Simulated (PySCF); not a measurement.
**[Eu(C4H4)2]−: forces at shaken geometries**

How stiff is [Eu(C4H4)2]−? Its atoms are displaced at random by several amounts. The structure is generated, not taken from experiment.

Program: PySCF 2.14.0. Level of theory: B3LYP, Eu lcecp-1-SVP with ECP52, C def2-SVP, H def2-SVP; scalar-relativistic core potentials, no spin–orbit coupling. These are calculated values, not measurements.

3 further runs of the same task are left out: 2 for a known fault of the program, 1 that didn't finish.

## 1. The system as given

17 atoms, charge -1, spin multiplicity 1.

Bond lengths: Eu1–C2 2.657 Å, Eu1–C3 2.622 Å, Eu1–C4 2.558 Å, Eu1–C5 2.587 Å, Eu1–C10 2.658 Å, Eu1–C11 2.589 Å, Eu1–C12 2.561 Å, Eu1–C13 2.621 Å, C2–C3 1.442 Å, C2–C5 1.450 Å, C2–H6 1.094 Å, C3–C4 1.478 Å, C3–H7 1.094 Å, C4–C5 1.483 Å, C4–H8 1.095 Å, C5–H9 1.093 Å, C10–C11 1.449 Å, C10–C13 1.442 Å and more. Angles: C2–Eu1–C3 31.7°, C2–Eu1–C4 46.8°, C2–Eu1–C5 32.1°, C2–Eu1–C10 98.0°, C2–Eu1–C11 122.6°, C2–Eu1–C12 143.2°, C2–Eu1–C13 112.0°, C3–Eu1–C4 33.1°, C3–Eu1–C5 46.7°, C3–Eu1–C10 123.3°, C3–Eu1–C11 153.1°, C3–Eu1–C12 152.5°, C3–Eu1–C13 122.4°, C4–Eu1–C5 33.5°, C4–Eu1–C10 142.7°, C4–Eu1–C11 149.8°, C4–Eu1–C12 169.9°, C4–Eu1–C13 155.3° and more.

Geometry (Å):

```csv
atom,x (Å),y (Å),z (Å)
Eu1,-0.7473,0.0232,0.0051
C2,1.0108,0.1973,1.9902
C3,-0.1099,1.0344,2.3394
C4,-0.9556,-0.1594,2.5481
C5,0.2119,-0.9974,2.1807
H6,2.0260,0.3880,1.6289
H7,-0.2420,2.1052,2.5202
H8,-1.7580,-0.3424,3.2703
H9,0.4518,-2.0550,2.3133
C10,0.9805,-0.2270,-1.9998
C11,-0.1743,-1.0572,-2.2767
C12,-0.9852,0.1585,-2.5412
C13,0.2121,0.9690,-2.2437
H14,1.9929,-0.4232,-1.6336
H15,-0.3038,-2.1146,-2.5230
H16,-1.7933,0.3254,-3.2612
H17,0.4528,2.0334,-2.3170
```

Formal oxidation states: Eu +3. Each metal's 6 4f electrons lie in its core potential, so multiplicities, spins and levels count the valence alone. An earlier session relaxed this geometry at B3LYP, Eu lcecp-1-SVP with ECP52, C def2-SVP, H def2-SVP (singlet, point group C1).

Its energy there is -344.619510 Eh.

## 2. Atoms moved at random, σ = 0.1 Å

File run.py (the lines that set the calculation):

```python
mol = gto.M(atom='''
Eu    -0.76445     0.20466     0.05727
C      1.08750     0.04971     2.10857
C     -0.09537     1.02009     2.47755
C     -1.08393    -0.37479     2.51970
C      0.18069    -0.90474     2.21531
H      2.06300     0.37903     1.49325
H     -0.16756     2.11504     2.27164
H     -1.87779    -0.23717     3.24027
H      0.32891    -2.11932     2.21002
C      0.99432    -0.20905    -1.95833
C     -0.26092    -1.06862    -2.15152
C     -0.94745     0.27936    -2.54404
C      0.24706     1.10955    -2.23457
H      1.97689    -0.58708    -1.58721
H     -0.36514    -2.06156    -2.52072
H     -1.57597     0.23795    -3.32975
H      0.52974     2.02520    -2.26746''',
    basis={'Eu': 'lcecp-1-SVP', 'C': 'def2-SVP', 'H': 'def2-SVP'},
    ecp={'Eu': 'lcecp-1-SVP'},
    charge=-1, spin=0)
mf = dft.RKS(mol, xc='B3LYP')
mf.grids.atom_grid = (50, 194)  # f atoms: unpruned, at least (60, 302)
mf = mf.density_fit()  # fitting sets: Eu AutoAux, C def2-universal-JKFIT, H def2-universal-JKFIT
mf.conv_tol = 1e-08; mf.max_cycle = 55
mf.kernel(dm0)  # dm0: the density of the relaxed state
```

Command:

```
$ OMP_NUM_THREADS=4 python run.py
```

Output:

```text
init E= -344.381115927642
  HOMO = -0.0402149258680939  LUMO = 0.0366245784879755  gap/eV = 2.09091
cycle= 1 E= -344.41267239357  delta_E= -0.0316  |g|= 0.479  |ddm|= 2.06
  HOMO = 0.0697409007456109  LUMO = 0.0869440647323289  gap/eV = 0.46812
cycle= 2 E= -343.476280628152  delta_E= 0.936  |g|= 1.48  |ddm|= 3.89
  HOMO = 0.00295263511289079  LUMO = 0.080940986485242  gap/eV = 2.12217
cycle= 3 E= -344.470105790958  delta_E= -0.994  |g|= 0.225  |ddm|= 3.78
  HOMO = 0.00227715760088465  LUMO = 0.0739066392012209  gap/eV = 1.94914
cycle= 4 E= -344.483168560622  delta_E= -0.0131  |g|= 0.124  |ddm|= 0.496
  HOMO = 0.00472554953756799  LUMO = 0.07587093040922  gap/eV = 1.93596
cycle= 5 E= -344.486662063363  delta_E= -0.00349  |g|= 0.0703  |ddm|= 0.271
  HOMO = 0.00672291620201015  LUMO = 0.0783540919957844  gap/eV = 1.94918
cycle= 6 E= -344.487949906706  delta_E= -0.00129  |g|= 0.0231  |ddm|= 0.134
  HOMO = 0.00537315453631315  LUMO = 0.0782299883580162  gap/eV = 1.98254
cycle= 7 E= -344.488085438341  delta_E= -0.000136  |g|= 0.00772  |ddm|= 0.038
  HOMO = 0.00472927576240245  LUMO = 0.0781205580552218  gap/eV = 1.99708
cycle= 8 E= -344.488102424829  delta_E= -1.7e-05  |g|= 0.00367  |ddm|= 0.0169
  HOMO = 0.00452252136141595  LUMO = 0.0782011248502759  gap/eV = 2.00490
cycle= 9 E= -344.488106596536  delta_E= -4.17e-06  |g|= 0.00118  |ddm|= 0.00612
  HOMO = 0.00445019429745308  LUMO = 0.0782183277480151  gap/eV = 2.00733
cycle= 10 E= -344.488107222431  delta_E= -6.26e-07  |g|= 0.00047  |ddm|= 0.0041
  HOMO = 0.0043845019013542  LUMO = 0.0781873291904258  gap/eV = 2.00828
cycle= 11 E= -344.488107334997  delta_E= -1.13e-07  |g|= 0.00026  |ddm|= 0.00162
  HOMO = 0.00438101229542553  LUMO = 0.0781913322661492  gap/eV = 2.00848
cycle= 12 E= -344.488107365377  delta_E= -3.04e-08  |g|= 8.13e-05  |ddm|= 0.000745
  HOMO = 0.00438016025324295  LUMO = 0.0781906269242434  gap/eV = 2.00849
cycle= 13 E= -344.4881073685  delta_E= -3.12e-09  |g|= 3.02e-05  |ddm|= 0.000225
  HOMO = 0.00438183169013939  LUMO = 0.0781893972952989  gap/eV = 2.00841
Extra cycle  E= -344.48810736873  delta_E= -2.3e-10  |g|= 4.65e-05  |ddm|= 0.000182
converged SCF energy = -344.48810736873
```

Run time: 13 s. Hardware: 4 threads of Arm Neoverse V2, shared host.

Read off: E = -344.488107 Eh (+3.576 eV from the relaxed state), HOMO 0.12 eV, LUMO 2.13 eV, Mulliken charge on Eu1 +0.46 e, largest force component 10.885 eV/Å. The highest filled level lies above zero; it isn't the detachment energy.

```csv
atom,Fx,Fy,Fz (eV/Å)
Eu1,0.184,-0.386,0.191
C2,1.049,6.975,-1.169
C3,0.877,-1.142,-1.134
C4,0.938,5.620,-0.923
C5,-0.900,-10.843,0.108
H6,-1.957,-1.398,1.560
H7,-0.278,-0.265,0.373
H8,-0.062,-1.191,0.682
H9,0.100,2.380,-0.068
C10,-1.921,0.023,-0.007
C11,1.884,5.238,0.273
C12,2.308,-1.236,3.521
C13,-0.865,-10.885,0.353
H14,-0.265,0.774,-0.019
H15,-0.220,-0.935,-0.384
H16,-2.698,0.629,-2.971
H17,1.825,6.641,-0.384
```

## 3. Atoms moved at random, σ = 0.1 Å

File run.py (the lines that set the calculation):

```python
mol = gto.M(atom='''
Eu    -0.76895     0.07563    -0.02763
C      0.97383     0.24548     1.93603
C     -0.13544     0.98335     2.33473
C     -1.16125    -0.33010     2.39584
C      0.45453    -0.98978     2.16901
H      2.02413     0.28838     1.65761
H     -0.41721     2.23093     2.54237
H     -1.69771    -0.35346     3.23636
H      0.42735    -2.04252     2.54520
C      1.10203    -0.15773    -1.96510
C     -0.15738    -1.12303    -2.45821
C     -1.08981     0.23767    -2.54156
C      0.34715     0.98659    -2.35361
H      1.89386    -0.36632    -1.66575
H     -0.23267    -2.13753    -2.55270
H     -1.67804     0.25124    -3.15667
H      0.38510     2.05945    -2.09591''',
    basis={'Eu': 'lcecp-1-SVP', 'C': 'def2-SVP', 'H': 'def2-SVP'},
    ecp={'Eu': 'lcecp-1-SVP'},
    charge=-1, spin=0)
mf = dft.RKS(mol, xc='B3LYP')
mf.grids.atom_grid = (50, 194)  # f atoms: unpruned, at least (60, 302)
mf = mf.density_fit()  # fitting sets: Eu AutoAux, C def2-universal-JKFIT, H def2-universal-JKFIT
mf.conv_tol = 1e-08; mf.max_cycle = 55
mf.kernel(dm0)  # dm0: the density of the relaxed state
```

Command:

```
$ OMP_NUM_THREADS=4 python run.py
```

Output:

```text
init E= -344.226970446205
  HOMO = -0.0271498086128812  LUMO = 0.0530210424056463  gap/eV = 2.18156
cycle= 1 E= -344.288360639126  delta_E= -0.0614  |g|= 0.484  |ddm|= 2.23
  HOMO = 0.0489536419135383  LUMO = 0.0894897203369833  gap/eV = 1.10304
cycle= 2 E= -344.125351210672  delta_E= 0.163  |g|= 0.885  |ddm|= 1.85
  HOMO = 0.01500026935393  LUMO = 0.088584421422464  gap/eV = 2.00233
cycle= 3 E= -344.351494432804  delta_E= -0.226  |g|= 0.117  |ddm|= 1.23
  HOMO = 0.00741251535693443  LUMO = 0.0822526729936541  gap/eV = 2.03650
cycle= 4 E= -344.355257691926  delta_E= -0.00376  |g|= 0.0396  |ddm|= 0.246
  HOMO = 0.0093533556990355  LUMO = 0.0830074859084462  gap/eV = 2.00423
cycle= 5 E= -344.355601899715  delta_E= -0.000344  |g|= 0.0201  |ddm|= 0.0808
  HOMO = 0.00990516248786832  LUMO = 0.0838148672727019  gap/eV = 2.01119
cycle= 6 E= -344.355713893605  delta_E= -0.000112  |g|= 0.00513  |ddm|= 0.0348
  HOMO = 0.00951059381157293  LUMO = 0.0834754335182026  gap/eV = 2.01269
cycle= 7 E= -344.355722306121  delta_E= -8.41e-06  |g|= 0.00145  |ddm|= 0.0106
  HOMO = 0.00949986915958156  LUMO = 0.0834822440889056  gap/eV = 2.01316
cycle= 8 E= -344.355722904796  delta_E= -5.99e-07  |g|= 0.000497  |ddm|= 0.00256
  HOMO = 0.00949802830444568  LUMO = 0.083479123867841  gap/eV = 2.01313
cycle= 9 E= -344.355723000796  delta_E= -9.6e-08  |g|= 0.000215  |ddm|= 0.00127
  HOMO = 0.00950271229555888  LUMO = 0.0834784950864744  gap/eV = 2.01298
cycle= 10 E= -344.355723018209  delta_E= -1.74e-08  |g|= 0.000121  |ddm|= 0.000652
  HOMO = 0.00949904025528348  LUMO = 0.083478818570736  gap/eV = 2.01309
cycle= 11 E= -344.355723024111  delta_E= -5.9e-09  |g|= 4.7e-05  |ddm|= 0.00032
  HOMO = 0.00949905673043006  LUMO = 0.0834753808236393  gap/eV = 2.01300
Extra cycle  E= -344.355723022504  delta_E= 1.61e-09  |g|= 9.91e-05  |ddm|= 0.000241
converged SCF energy = -344.355723022504
```

Run time: 12 s. Hardware: 4 threads of Arm Neoverse V2, shared host.

Result: E = -344.355723 Eh (+7.178 eV from the relaxed state), HOMO 0.26 eV, LUMO 2.27 eV, Mulliken charge on Eu1 +0.50 e, largest force component 17.807 eV/Å. The highest filled level lies above zero; it isn't the detachment energy.

```csv
atom,Fx,Fy,Fz (eV/Å)
Eu1,0.078,-0.862,-0.596
C2,2.176,-0.041,1.412
C3,-3.616,3.485,0.247
C4,6.966,2.358,-4.269
C5,-5.927,-3.357,0.269
H6,0.330,1.227,-0.164
H7,1.078,-3.428,-0.963
H8,-2.299,-0.674,4.048
H9,1.415,0.877,-0.738
C10,-17.807,1.242,-7.336
C11,1.847,7.423,3.166
C12,16.921,-2.504,12.970
C13,-3.005,-0.586,0.429
H14,13.884,-3.298,5.081
H15,-0.394,-3.050,-0.462
H16,-12.227,1.126,-13.068
H17,0.580,0.062,-0.024
```

## 4. Atoms moved at random, σ = 0.03 Å

File run.py (the lines that set the calculation):

```python
mol = gto.M(atom='''
Eu    -0.69021     0.00715    -0.01137
C      1.04844     0.21343     2.02638
C     -0.07930     1.05367     2.36479
C     -0.91809    -0.18418     2.56076
C      0.23332    -1.01373     2.13339
H      1.99819     0.36797     1.64218
H     -0.26741     2.08188     2.53293
H     -1.78221    -0.33302     3.29998
H      0.40526    -2.04891     2.29299
C      0.98261    -0.15465    -1.96965
C     -0.21454    -1.06920    -2.26565
C     -0.98407     0.16125    -2.48548
C      0.25616     0.93113    -2.26784
H      1.98247    -0.39376    -1.69981
H     -0.31778    -2.09607    -2.50950
H     -1.82297     0.36739    -3.24987
H      0.43965     1.96790    -2.39424''',
    basis={'Eu': 'lcecp-1-SVP', 'C': 'def2-SVP', 'H': 'def2-SVP'},
    ecp={'Eu': 'lcecp-1-SVP'},
    charge=-1, spin=0)
mf = dft.RKS(mol, xc='B3LYP')
mf.grids.atom_grid = (50, 194)  # f atoms: unpruned, at least (60, 302)
mf = mf.density_fit()  # fitting sets: Eu AutoAux, C def2-universal-JKFIT, H def2-universal-JKFIT
mf.conv_tol = 1e-08; mf.max_cycle = 55
mf.kernel(dm0)  # dm0: the density of the relaxed state
```

Command:

```
$ OMP_NUM_THREADS=4 python run.py
```

Output:

```text
init E= -344.622720187443
  HOMO = 0.0145920617608546  LUMO = 0.0860512658167565  gap/eV = 1.94450
cycle= 1 E= -344.589338902888  delta_E= 0.0334  |g|= 0.116  |ddm|= 0.672
  HOMO = 0.0160920003029776  LUMO = 0.0884618138150906  gap/eV = 1.96928
cycle= 2 E= -344.581561822079  delta_E= 0.00778  |g|= 0.205  |ddm|= 0.519
  HOMO = 0.0135084212934231  LUMO = 0.0856619761560218  gap/eV = 1.96340
cycle= 3 E= -344.593094889529  delta_E= -0.0115  |g|= 0.0296  |ddm|= 0.36
  HOMO = 0.0131077175341883  LUMO = 0.0856915641733895  gap/eV = 1.97511
cycle= 4 E= -344.59330318361  delta_E= -0.000208  |g|= 0.00887  |ddm|= 0.0577
  HOMO = 0.01328684500535  LUMO = 0.0856306201969126  gap/eV = 1.96857
cycle= 5 E= -344.593324296944  delta_E= -2.11e-05  |g|= 0.00217  |ddm|= 0.0144
  HOMO = 0.0133026384621537  LUMO = 0.0857211472037811  gap/eV = 1.97061
cycle= 6 E= -344.59332562811  delta_E= -1.33e-06  |g|= 0.00142  |ddm|= 0.0057
  HOMO = 0.0132788981537555  LUMO = 0.0856739950043437  gap/eV = 1.96997
cycle= 7 E= -344.593326287249  delta_E= -6.59e-07  |g|= 0.000268  |ddm|= 0.00263
  HOMO = 0.0132802427236989  LUMO = 0.0856599158453442  gap/eV = 1.96955
cycle= 8 E= -344.593326330924  delta_E= -4.37e-08  |g|= 0.000152  |ddm|= 0.00121
  HOMO = 0.0132795795690015  LUMO = 0.0856681240777935  gap/eV = 1.96979
cycle= 9 E= -344.593326343832  delta_E= -1.29e-08  |g|= 6.24e-05  |ddm|= 0.000512
  HOMO = 0.0132811494791092  LUMO = 0.0856665378178061  gap/eV = 1.96971
cycle= 10 E= -344.593326347027  delta_E= -3.2e-09  |g|= 2.06e-05  |ddm|= 0.000316
  HOMO = 0.0132787638001446  LUMO = 0.0856651795875099  gap/eV = 1.96973
Extra cycle  E= -344.593326347179  delta_E= -1.52e-10  |g|= 2.6e-05  |ddm|= 0.000119
converged SCF energy = -344.593326347179
```

Run time: 12 s. Hardware: 4 threads of Arm Neoverse V2, shared host.

Result: E = -344.593326 Eh (+0.713 eV from the relaxed state), HOMO 0.36 eV, LUMO 2.33 eV, Mulliken charge on Eu1 +0.41 e, largest force component 4.880 eV/Å. The gap is small, and the closed shell wasn't tested for a lower spin-broken solution. The highest filled level lies above zero; it isn't the detachment energy.

```csv
atom,Fx,Fy,Fz (eV/Å)
Eu1,-0.398,0.224,0.850
C2,-2.461,-0.934,0.483
C3,-0.208,-2.678,-0.009
C4,-0.915,0.973,0.409
C5,-0.235,1.762,0.478
H6,2.259,0.527,-0.859
H7,-0.049,1.307,0.226
H8,1.178,-0.027,-0.982
H9,0.520,-1.105,0.179
C10,0.097,-4.880,-0.392
C11,1.911,1.663,1.215
C12,-1.296,0.839,-1.882
C13,-2.918,2.410,-0.891
H14,1.127,-0.005,0.333
H15,-0.123,-1.117,-0.336
H16,1.125,-0.263,1.102
H17,0.387,1.303,0.075
```

## 5. Results

| σ (Å) | energy rise (eV) | harmonic estimate −½ F·u (eV) | largest force component (eV/Å) |
| --- | --- | --- | --- |
| 0.1 | 3.576 | 3.307 | 10.89 |
| 0.1 | 7.178 | 7.265 | 17.81 |
| 0.03 | 0.713 | 0.719 | 4.88 |

Every displacement raises the energy. For a harmonic well the rise equals −½ F·u; the two differ by at most 7 % here (a move with σ = 0.1 Å), from anharmonicity, the grid and the small forces left at the relaxed point. The bases are small and lack diffuse functions. Spin–orbit coupling is left out.
